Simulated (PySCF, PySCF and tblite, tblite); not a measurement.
# C5H10FN: a scan of pyramidal angle, part 2 of 4

PySCF and tblite. Atoms count from 0. The steps go on from the part before.

## 9. Shieldings, coordinate held at 24: PBE0/pcSseg-1 in water

Job settings and geometry (Å):

```
{"job": {"kind": "nmr", "xc": "PBE0", "basis": "pcSseg-1", "solvent": "water", "every": 1, "pop": false}, "charge": 0, "multiplicity": 1}
C      2.119893    -0.217705    -0.121462
N      0.710399    -0.046992    -0.316487
C     -0.169404    -1.166990    -0.088348
C     -1.542970    -0.559014    -0.360997
C     -1.412446     0.869672     0.173598
F     -1.926771     0.945191     1.455280
C      0.094515     1.154107     0.199404
H      2.635357     0.669683    -0.486807
H      2.453301    -1.078221    -0.699830
H      2.400728    -0.375253     0.934224
H      0.078579    -1.981645    -0.771096
H     -0.115926    -1.548152     0.948030
H     -1.735068    -0.528022    -1.431896
H     -2.352802    -1.088290     0.136282
H     -1.983505     1.599841    -0.407254
H      0.369032     2.008120    -0.425824
H      0.389503     1.374237     1.239852
```

Log:

```text
coarse grid: 13784 points
cycle   1  E = -350.6062768057  dE =  8.525e-01  |g| = 5.063e-01  |ddm| = 3.530e+00
cycle   2  E = -350.5874282073  dE =  1.885e-02  |g| = 6.434e-01  |ddm| = 8.126e-01
cycle   3  E = -350.6544989027  dE = -6.707e-02  |g| = 5.689e-02  |ddm| = 4.433e-01
cycle   4  E = -350.6549882947  dE = -4.894e-04  |g| = 2.565e-02  |ddm| = 5.124e-02
cycle   5  E = -350.6551302384  dE = -1.419e-04  |g| = 4.162e-03  |ddm| = 2.091e-02
cycle   6  E = -350.6551337873  dE = -3.549e-06  |g| = 1.218e-03  |ddm| = 4.447e-03
final grid: 132360 points
cycle   7  E = -350.7023715754  dE = -3.932e-05  |g| = 9.054e-03  |ddm| = 2.816e-02
cycle   8  E = -350.7023611265  dE =  1.045e-05  |g| = 1.175e-02  |ddm| = 1.808e-02
cycle   9  E = -350.7023913651  dE = -3.024e-05  |g| = 1.175e-03  |ddm| = 9.759e-03
cycle  10  E = -350.7023916001  dE = -2.350e-07  |g| = 1.770e-04  |ddm| = 8.198e-04
cycle  11  E = -350.7023916051  dE = -5.018e-09  |g| = 3.850e-05  |ddm| = 1.297e-04
cycle  12  E = -350.7023916054  dE = -2.692e-10  |g| = 1.510e-05  |ddm| = 4.407e-05
converged SCF energy = -350.7023916054

GIAO shielding tensors (ppm)
atom      isotropic    diamagn.    paramagn.     s11        s22        s33       span
  0 C      148.205     244.054     -95.849    120.152    136.722    187.741     67.589
  1 N      225.513     327.187    -101.674    140.898    252.158    283.482    142.584
  2 C      132.754     246.677    -113.923    104.207    122.030    172.026     67.819
  3 C      148.154     248.514    -100.360    125.448    153.487    165.526     40.078
  4 C       87.726     246.757    -159.030     52.150     79.324    131.704     79.554
  5 F      373.096     474.439    -101.343    313.635    375.741    429.911    116.277
  6 C      123.015     246.148    -123.133     94.439    119.808    154.798     60.360
  7 H       29.010      28.900       0.111     24.267     26.380     36.385     12.118
  8 H       28.941      29.005      -0.064     24.135     26.467     36.221     12.085
  9 H       29.406      28.894       0.512     25.225     26.875     36.116     10.892
 10 H       28.756      30.600      -1.844     24.334     26.624     35.309     10.975
 11 H       29.045      30.939      -1.894     24.963     27.659     34.512      9.549
 12 H       29.525      30.138      -0.613     24.951     27.379     36.244     11.293
 13 H       29.653      29.310       0.343     25.986     27.106     35.869      9.883
 14 H       26.138      29.442      -3.304     22.591     25.817     30.005      7.414
 15 H       28.008      30.205      -2.198     23.752     26.422     33.849     10.097
 16 H       29.155      30.404      -1.249     25.121     28.312     34.032      8.911
```

Wall time 18 s (1 thread of Arm Neoverse V1, shared host); peak memory 0.89 GiB.

In short: HOMO -5.86 eV, LUMO 1.55 eV; dipole 1.80 D.

## 10. Shieldings, coordinate held at -31.8: PBE0/pcSseg-1 in water

Job settings and geometry (Å):

```
{"job": {"kind": "nmr", "xc": "PBE0", "basis": "pcSseg-1", "solvent": "water", "every": 1, "pop": false}, "charge": 0, "multiplicity": 1}
C      2.045632    -0.237086    -0.106188
N      0.732874    -0.201655     0.492048
C     -0.195909    -1.194812    -0.058215
C     -1.461819    -0.446053    -0.491448
C     -1.384706     0.858751     0.293048
F     -1.939000     0.696195     1.545922
C      0.112928     1.113528     0.398367
H      2.035419    -0.006335    -1.184171
H      2.475624    -1.226588     0.038045
H      2.680495     0.490711     0.397347
H      0.249563    -1.740944    -0.895100
H     -0.429165    -1.912862     0.734921
H     -1.443707    -0.223656    -1.558794
H     -2.372111    -0.994652    -0.259650
H     -1.932659     1.687922    -0.167110
H      0.443436     1.666761    -0.495606
H      0.355524     1.701758     1.286831
```

Log:

```text
coarse grid: 13784 points
cycle   1  E = -350.6042863111  dE =  8.306e-01  |g| = 5.043e-01  |ddm| = 3.500e+00
cycle   2  E = -350.5876949787  dE =  1.659e-02  |g| = 6.328e-01  |ddm| = 7.751e-01
cycle   3  E = -350.6520136306  dE = -6.432e-02  |g| = 5.907e-02  |ddm| = 4.244e-01
cycle   4  E = -350.6525328853  dE = -5.193e-04  |g| = 2.546e-02  |ddm| = 5.158e-02
cycle   5  E = -350.6526718898  dE = -1.390e-04  |g| = 4.594e-03  |ddm| = 2.142e-02
cycle   6  E = -350.6526764424  dE = -4.553e-06  |g| = 8.510e-04  |ddm| = 4.614e-03
final grid: 132360 points
cycle   7  E = -350.6999440573  dE = -4.427e-05  |g| = 8.849e-03  |ddm| = 2.976e-02
cycle   8  E = -350.6999354183  dE =  8.639e-06  |g| = 1.124e-02  |ddm| = 1.624e-02
cycle   9  E = -350.6999628558  dE = -2.744e-05  |g| = 1.065e-03  |ddm| = 8.690e-03
cycle  10  E = -350.6999630377  dE = -1.819e-07  |g| = 2.175e-04  |ddm| = 7.584e-04
cycle  11  E = -350.6999630452  dE = -7.500e-09  |g| = 3.801e-05  |ddm| = 1.525e-04
cycle  12  E = -350.6999630455  dE = -2.638e-10  |g| = 1.462e-05  |ddm| = 4.192e-05
converged SCF energy = -350.6999630455

GIAO shielding tensors (ppm)
atom      isotropic    diamagn.    paramagn.     s11        s22        s33       span
  0 C      141.391     245.533    -104.142    115.802    125.197    183.174     67.372
  1 N      229.765     324.184     -94.419    144.526    269.965    274.803    130.277
  2 C      130.501     245.496    -114.995     91.490    121.077    178.935     87.445
  3 C      151.471     250.104     -98.632    127.866    150.699    175.849     47.982
  4 C       85.768     245.781    -160.013     55.507     79.197    122.601     67.094
  5 F      381.401     474.927     -93.526    321.669    398.491    424.043    102.375
  6 C      119.848     246.683    -126.835     92.700    115.388    151.457     58.757
  7 H       29.613      29.861      -0.248     25.482     27.699     35.658     10.176
  8 H       29.019      29.109      -0.090     24.442     26.325     36.290     11.847
  9 H       29.185      29.061       0.124     24.485     26.490     36.579     12.094
 10 H       29.053      30.823      -1.770     24.436     28.665     34.058      9.622
 11 H       28.038      30.271      -2.232     23.099     26.405     34.610     11.511
 12 H       29.511      30.428      -0.917     25.037     27.752     35.743     10.706
 13 H       29.680      29.433       0.247     25.814     27.038     36.188     10.373
 14 H       26.184      29.544      -3.360     22.241     26.395     29.915      7.674
 15 H       29.120      31.111      -1.991     25.107     28.037     34.216      9.110
 16 H       28.164      29.891      -1.727     24.217     26.182     34.092      9.875
```

Wall time 18 s (1 thread of Arm Neoverse V1, shared host); peak memory 0.88 GiB.

Key values: HOMO -6.04 eV, LUMO 1.51 eV; dipole 3.33 D.

## 11. Shieldings, coordinate held at -11.8: PBE0/pcSseg-1 in water

Job settings and geometry (Å):

```
{"job": {"kind": "nmr", "xc": "PBE0", "basis": "pcSseg-1", "solvent": "water", "every": 1, "pop": false}, "charge": 0, "multiplicity": 1}
C      2.122356    -0.224362    -0.105432
N      0.727883    -0.115417     0.190820
C     -0.197331    -1.201620     0.001550
C     -1.506768    -0.526110    -0.417987
C     -1.414049     0.858147     0.218963
F     -1.922879     0.823654     1.502626
C      0.082773     1.166626     0.254369
H      2.471685     0.671233    -0.628442
H      2.307469    -1.088862    -0.747279
H      2.725377    -0.342662     0.804994
H      0.161359    -1.903226    -0.760742
H     -0.339383    -1.761557     0.939170
H     -1.555687    -0.417033    -1.500936
H     -2.388860    -1.059764    -0.071503
H     -1.998783     1.620574    -0.305512
H      0.360789     1.809291    -0.598927
H      0.334829     1.702192     1.179454
```

Log:

```text
coarse grid: 13784 points
cycle   1  E = -350.5994247512  dE =  8.683e-01  |g| = 5.052e-01  |ddm| = 3.530e+00
cycle   2  E = -350.5782958867  dE =  2.113e-02  |g| = 6.506e-01  |ddm| = 8.189e-01
cycle   3  E = -350.6474989814  dE = -6.920e-02  |g| = 5.334e-02  |ddm| = 4.626e-01
cycle   4  E = -350.6479247844  dE = -4.258e-04  |g| = 2.592e-02  |ddm| = 4.952e-02
cycle   5  E = -350.6480715701  dE = -1.468e-04  |g| = 3.601e-03  |ddm| = 2.107e-02
cycle   6  E = -350.6480740858  dE = -2.516e-06  |g| = 1.113e-03  |ddm| = 3.637e-03
final grid: 132360 points
cycle   7  E = -350.6948673813  dE = -4.181e-05  |g| = 8.923e-03  |ddm| = 2.993e-02
cycle   8  E = -350.6948586484  dE =  8.733e-06  |g| = 1.129e-02  |ddm| = 1.752e-02
cycle   9  E = -350.6948868626  dE = -2.821e-05  |g| = 1.166e-03  |ddm| = 9.359e-03
cycle  10  E = -350.6948870856  dE = -2.231e-07  |g| = 1.888e-04  |ddm| = 8.151e-04
cycle  11  E = -350.6948870913  dE = -5.690e-09  |g| = 3.944e-05  |ddm| = 1.538e-04
cycle  12  E = -350.6948870916  dE = -2.883e-10  |g| = 1.552e-05  |ddm| = 5.143e-05
converged SCF energy = -350.6948870916

GIAO shielding tensors (ppm)
atom      isotropic    diamagn.    paramagn.     s11        s22        s33       span
  0 C      146.561     242.729     -96.169    123.082    125.120    191.480     68.398
  1 N      255.196     330.653     -75.456    143.898    299.890    321.800    177.902
  2 C      130.987     243.768    -112.781     95.164    122.257    175.540     80.376
  3 C      149.872     249.877    -100.005    128.843    152.074    168.698     39.855
  4 C       85.741     245.890    -160.149     53.668     79.070    124.484     70.817
  5 F      378.304     474.907     -96.603    311.998    392.822    430.091    118.092
  6 C      123.007     244.594    -121.587     98.656    118.433    151.933     53.278
  7 H       29.035      29.027       0.008     24.929     26.346     35.829     10.901
  8 H       28.940      29.051      -0.111     24.524     26.648     35.648     11.124
  9 H       28.577      28.189       0.388     22.944     26.143     36.645     13.701
 10 H       28.723      30.302      -1.579     24.689     27.239     34.241      9.552
 11 H       28.010      30.016      -2.007     23.066     26.068     34.896     11.831
 12 H       29.630      30.453      -0.824     25.139     27.679     36.071     10.931
 13 H       29.698      29.402       0.295     25.960     27.098     36.035     10.074
 14 H       26.109      29.498      -3.390     22.317     26.049     29.959      7.642
 15 H       28.369      30.435      -2.066     24.475     26.479     34.153      9.678
 16 H       28.222      29.600      -1.378     24.221     26.096     34.350     10.129
```

It took 18 s on 1 thread of Arm Neoverse V1, shared host; peak memory 0.88 GiB.

Key values: HOMO -5.38 eV, LUMO 1.49 eV; dipole 2.84 D.

## 12. Shieldings, coordinate held at 12.6: PBE0/pcSseg-1 in water

Job settings and geometry (Å):

```
{"job": {"kind": "nmr", "xc": "PBE0", "basis": "pcSseg-1", "solvent": "water", "every": 1, "pop": false}, "charge": 0, "multiplicity": 1}
C      2.135155    -0.222779    -0.120924
N      0.716559    -0.073598    -0.144187
C     -0.187991    -1.183262    -0.042281
C     -1.530722    -0.543650    -0.394480
C     -1.415089     0.863076     0.193788
F     -1.917807     0.874919     1.482015
C      0.087327     1.166873     0.218548
H      2.592734     0.669240    -0.550977
H      2.413154    -1.084295    -0.728596
H      2.548951    -0.367317     0.892092
H      0.100597    -1.972373    -0.740987
H     -0.226676    -1.617855     0.973949
H     -1.645041    -0.471880    -1.474893
H     -2.382061    -1.074471     0.025762
H     -2.000656     1.610396    -0.349891
H      0.356490     1.951794    -0.498908
H      0.361893     1.515373     1.228710
```

Log:

```text
coarse grid: 13784 points
cycle   1  E = -350.6023630462  dE =  8.696e-01  |g| = 5.063e-01  |ddm| = 3.538e+00
cycle   2  E = -350.5814960171  dE =  2.087e-02  |g| = 6.507e-01  |ddm| = 8.334e-01
cycle   3  E = -350.6506620656  dE = -6.917e-02  |g| = 5.446e-02  |ddm| = 4.647e-01
cycle   4  E = -350.6511091778  dE = -4.471e-04  |g| = 2.583e-02  |ddm| = 5.078e-02
cycle   5  E = -350.6512540099  dE = -1.448e-04  |g| = 3.753e-03  |ddm| = 2.088e-02
cycle   6  E = -350.6512567758  dE = -2.766e-06  |g| = 1.198e-03  |ddm| = 3.903e-03
final grid: 132360 points
cycle   7  E = -350.6985569358  dE = -3.935e-05  |g| = 9.179e-03  |ddm| = 2.883e-02
cycle   8  E = -350.6985460036  dE =  1.093e-05  |g| = 1.193e-02  |ddm| = 1.915e-02
cycle   9  E = -350.6985774467  dE = -3.144e-05  |g| = 1.187e-03  |ddm| = 1.037e-02
cycle  10  E = -350.6985776882  dE = -2.415e-07  |g| = 1.813e-04  |ddm| = 8.301e-04
cycle  11  E = -350.6985776935  dE = -5.322e-09  |g| = 4.028e-05  |ddm| = 1.524e-04
cycle  12  E = -350.6985776938  dE = -2.929e-10  |g| = 1.584e-05  |ddm| = 4.781e-05
converged SCF energy = -350.6985776938

GIAO shielding tensors (ppm)
atom      isotropic    diamagn.    paramagn.     s11        s22        s33       span
  0 C      150.169     242.899     -92.730    125.128    136.476    188.905     63.777
  1 N      241.069     329.976     -88.907    140.566    276.076    306.565    165.999
  2 C      134.161     245.079    -110.919    104.769    124.770    172.944     68.175
  3 C      148.304     248.707    -100.404    127.933    153.214    163.765     35.831
  4 C       87.110     246.842    -159.733     53.211     78.963    129.155     75.944
  5 F      374.204     474.865    -100.660    307.779    379.827    435.007    127.229
  6 C      124.850     244.784    -119.934    100.805    120.473    153.271     52.466
  7 H       28.943      28.832       0.112     24.264     26.379     36.187     11.923
  8 H       28.868      28.911      -0.042     24.033     26.569     36.004     11.971
  9 H       29.030      28.398       0.632     24.189     26.458     36.444     12.255
 10 H       28.697      30.366      -1.670     24.365     26.664     35.061     10.696
 11 H       28.620      30.426      -1.806     24.347     26.724     34.789     10.442
 12 H       29.621      30.291      -0.671     25.085     27.414     36.363     11.278
 13 H       29.664      29.335       0.329     25.991     27.071     35.930      9.939
 14 H       26.128      29.481      -3.353     22.434     25.845     30.104      7.670
 15 H       28.027      30.158      -2.130     23.669     26.340     34.072     10.403
 16 H       28.752      29.867      -1.115     24.798     27.208     34.250      9.452
```

Run time: 18 s. Hardware: 1 thread of Arm Neoverse V1, shared host; peak memory 0.88 GiB.

Key values: HOMO -5.51 eV, LUMO 1.52 eV; dipole 2.17 D.

## 13. Shieldings, coordinate held at 32.4: PBE0/pcSseg-1 in water

Job settings and geometry (Å):

```
{"job": {"kind": "nmr", "xc": "PBE0", "basis": "pcSseg-1", "solvent": "water", "every": 1, "pop": false}, "charge": 0, "multiplicity": 1}
C      2.094655    -0.211548    -0.117690
N      0.706930    -0.021046    -0.458878
C     -0.151604    -1.145781    -0.132412
C     -1.548941    -0.568519    -0.336483
C     -1.407432     0.873438     0.160481
F     -1.919489     0.993122     1.439595
C      0.102872     1.138115     0.178850
H      2.658779     0.667586    -0.425725
H      2.475146    -1.077678    -0.656773
H      2.251113    -0.370783     0.961854
H      0.062992    -1.985003    -0.795216
H     -0.020486    -1.476523     0.912700
H     -1.805775    -0.566826    -1.394396
H     -2.316832    -1.100311     0.221563
H     -1.969189     1.591073    -0.444333
H      0.378856     2.043191    -0.365313
H      0.420821     1.248058     1.228845
```

Log:

```text
coarse grid: 13784 points
cycle   1  E = -350.6080934671  dE =  8.366e-01  |g| = 5.041e-01  |ddm| = 3.521e+00
cycle   2  E = -350.5911960392  dE =  1.690e-02  |g| = 6.342e-01  |ddm| = 7.837e-01
cycle   3  E = -350.6557355524  dE = -6.454e-02  |g| = 5.845e-02  |ddm| = 4.225e-01
cycle   4  E = -350.6562477592  dE = -5.122e-04  |g| = 2.573e-02  |ddm| = 5.179e-02
cycle   5  E = -350.6563900937  dE = -1.423e-04  |g| = 4.433e-03  |ddm| = 2.119e-02
cycle   6  E = -350.6563942083  dE = -4.115e-06  |g| = 1.200e-03  |ddm| = 4.760e-03
final grid: 132360 points
cycle   7  E = -350.7038027353  dE = -4.113e-05  |g| = 9.072e-03  |ddm| = 3.093e-02
cycle   8  E = -350.7037926099  dE =  1.013e-05  |g| = 1.172e-02  |ddm| = 1.746e-02
cycle   9  E = -350.7038225705  dE = -2.996e-05  |g| = 1.167e-03  |ddm| = 9.303e-03
cycle  10  E = -350.7038227978  dE = -2.273e-07  |g| = 1.907e-04  |ddm| = 8.205e-04
cycle  11  E = -350.7038228037  dE = -5.866e-09  |g| = 4.003e-05  |ddm| = 1.433e-04
cycle  12  E = -350.7038228040  dE = -2.974e-10  |g| = 1.597e-05  |ddm| = 4.948e-05
converged SCF energy = -350.7038228040

GIAO shielding tensors (ppm)
atom      isotropic    diamagn.    paramagn.     s11        s22        s33       span
  0 C      144.292     245.290    -100.998    111.650    134.668    186.557     74.907
  1 N      213.779     324.674    -110.895    143.679    234.411    263.248    119.570
  2 C      129.697     247.983    -118.286    100.641    116.904    171.545     70.904
  3 C      148.242     248.788    -100.547    124.160    153.530    167.034     42.874
  4 C       88.098     246.581    -158.482     51.312     79.648    133.335     82.023
  5 F      374.480     474.090     -99.610    324.271    375.161    424.007     99.737
  6 C      120.131     247.560    -127.430     86.978    117.306    156.107     69.129
  7 H       29.023      28.995       0.029     24.359     26.256     36.455     12.096
  8 H       28.973      29.114      -0.140     24.301     26.283     36.335     12.034
  9 H       29.750      29.438       0.312     26.120     27.372     35.757      9.637
 10 H       28.751      30.786      -2.035     24.353     26.636     35.264     10.912
 11 H       29.402      31.420      -2.018     25.406     28.587     34.213      8.807
 12 H       29.482      30.053      -0.571     24.925     27.384     36.137     11.212
 13 H       29.658      29.328       0.330     26.006     27.116     35.851      9.845
 14 H       26.154      29.419      -3.266     22.748     25.814     29.899      7.152
 15 H       28.000      30.311      -2.311     23.924     26.459     33.616      9.692
 16 H       29.502      30.948      -1.447     25.428     29.304     33.773      8.345
```

Run time: 18 s. Hardware: 1 thread of Arm Neoverse V1, shared host; peak memory 0.88 GiB.

In short: HOMO -6.27 eV, LUMO 1.58 eV; dipole 1.50 D.

(Continued in part 3 of 4.)
